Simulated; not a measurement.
# CoGe3Pd: what a guessed cell relaxes into, part 2 of 2

Where does this trial cell of CoGe3Pd go when cell and atoms are let free?

DFT PBE, scalar-relativistic, plane waves, PAW. The steps go on from the part before.

### Step 4. Final relaxation

The end of the coarse run is made exact in the group found at a tolerance of 0.06 Å and reduced to its primitive cell.

input.yaml reads:

```yaml
crystal:
  lattice:
    - [4.8168039884, 0.0, 0.0]
    - [0.0, 4.8168039884, 0.0]
    - [0.0, 0.0, 4.8168039884]
  atoms:
    - { symbol: Co, position: [0.5, 0.5, 0.5], spin: 2.27 }
    - { symbol: Ge, position: [0.5, 0.0, 0.0] }
    - { symbol: Ge, position: [0.0, 0.5, 0.0] }
    - { symbol: Ge, position: [0.0, 0.0, 0.5] }
    - { symbol: Pd, position: [0.0, 0.0, 0.0] }
basis:
  ecutwfc: 420
kpoints:
  mp_grid: { grid: [8, 8, 8] }
hamiltonian:
  xc: pbe
scf:
  occupations: { method: gaussian, width: 0.1 }
output:
  forces: true
  stress: true
  eigenvalues: true
  populations: true
magnetization:
  spin_polarized: true
relax:
  adjacent_minimum: "off"
  f_tol: 0.01
  max_steps: 80
  cell: { stress_tol: 0.05 }
```

Run with:

```
$ dft run input.yaml --threads 1 --pin off --max-ram 2560MiB --backend cpu --events-out ev --progress --plain --runs-dir out
```

Log, shortened:

```text
Warning: RAYON_NUM_THREADS=1 ignored (pool sized by the plan → 1); use --threads N
[...]
Pseudopotentials: kind: paw
Pseudopotential: Co, paw, valence charge 17, recommended cutoff 420 eV (normal), Co.paw
Pseudopotential: Ge, paw, valence charge 14, recommended cutoff 420 eV (normal), Ge.paw
Pseudopotential: Pd, paw, valence charge 18, recommended cutoff 420 eV (normal), Pd.paw
Functional definition: PBE
[...]
Crystal: 5 atoms, lattice volume = 111.758 Å³
Basis set: ecut = 420 eV, 2109 PW (Γ), exchange–correlation on 72×72×72 points (8 copies of the dense FFT grid, shifted against one another)
Bands: 48, of which v1, the nominal top of the filled ones, is band 39 counted from 1 (38 counted from 0)
Symmetry: 48 space group operations
Space group: Pm-3m (ITA 221), of the structure as read, at distance tolerance 4.8e-5 Å
[...]
  F+E_penalty+E_count = -24979.87922144 eV   max|allowed force component| = 3.451e-29 eV/Å   (the final SCF, on the basis selected at the relaxed cell)
  cell:  # Å, volume = 111.8762 Å³
    - [4.818507802054711, 1.206840866844215e-35, -4.012354050806741e-36]
    - [1.206840866844215e-35, 4.818507802054711, 0.0]
    - [-4.012354050806741e-36, 0.0, 4.818507802054711]
  atoms:
    - { symbol: Co, position: [0.5, 0.5, 0.5] }
    - { symbol: Ge, position: [0.5, -2.895945042262589e-38, 0.0] }
    - { symbol: Ge, position: [-1.4577341336333182e-37, 0.5, -1.5709099088952725e-89] }
    - { symbol: Ge, position: [-1.4577341336333215e-37, 1.0770312460549757e-37, 0.5] }
    - { symbol: Pd, position: [-4.1649546675237746e-38, 5.2061933344047156e-39, 3.9272747722381812e-90] }
--- Löwdin populations: 5 sites ---
  site symbol       q [e]    m [muB]
     0     Co     16.4616     2.0978
     1     Ge     14.3646    -0.0745
     2     Ge     14.3646    -0.0745
     3     Ge     14.3646    -0.0745
     4     Pd     17.1819    -0.0115
  spilling = 0.003412 (of n_electrons = 77.000000)
```

It took 91 s on 1 thread of Intel Xeon at 2.70GHz, shared host; peak memory 0.65 GiB.

Step by step:

```csv
step,energy from step 1 (eV/cell),largest force component (eV/Å),pressure (GPa),volume (Å³)
1,0.0000,0.0000,0.08,111.76
2,0.0000,0.0000,0.01,111.88
3,0.0000,0.0000,0.01,111.88
```

Step 1 is the start. Step 3 repeats the geometry before it on a plane-wave basis chosen anew for that cell, so its energy need not be comparable with the rows above.

|  | before | after | change |
| --- | --- | --- | --- |
| a (Å) | 4.817 | 4.819 | 0.0 % |
| b (Å) | 4.817 | 4.819 | 0.0 % |
| c (Å) | 4.817 | 4.819 | 0.0 % |
| volume (Å³/atom) | 22.35 | 22.38 | +0.1 % |
| shortest distance (Å) | 2.408 | 2.409 | 0.0 % |
| space group (0.01 Å) | Pm-3m | Pm-3m | same |

Forces and stress were held to the start's 48 operations: a distortion of lower symmetry was not tested.

Site by site:

| atom | moment in the atom's sphere (μB) | Löwdin electrons |
| --- | --- | --- |
| Co1 | 2.08 | 16.46 |
| Ge2 | -0.02 | 14.36 |
| Ge3 | -0.02 | 14.36 |
| Ge4 | -0.02 | 14.36 |
| Pd5 | -0.02 | 17.18 |

The Löwdin counts miss 0.26 of the 77 electrons, which the atomic orbitals do not span, so they are no charges.

### Step 5. Results

What follows sums up all 2 parts. Changes of volume or cell count from the first structure of part 1.

| quantity | value |
| --- | --- |
| symmetry at the end (tolerance 0.05 Å) | space group Pm-3m (No. 221) |
| conventional cell | a = 4.819 Å, b = 4.819 Å, c = 4.819 Å, α = 90.00°, β = 90.00°, γ = 90.00° |
| volume | 22.38 Å³/atom |
| energy over the elements | +0.82 eV/atom |
| gap on the mesh | none (metal) |
| total moment | 1.85 μB/cell |

The space group Pm-3m (No. 221) is kept, and the volume per atom grows by 18.3 % from the first guess. The formation energy is positive, so the separate elements lie lower. No finished test with a distortion of lower symmetry is shown, so the end may be a saddle point. Other magnetic orders were not searched.
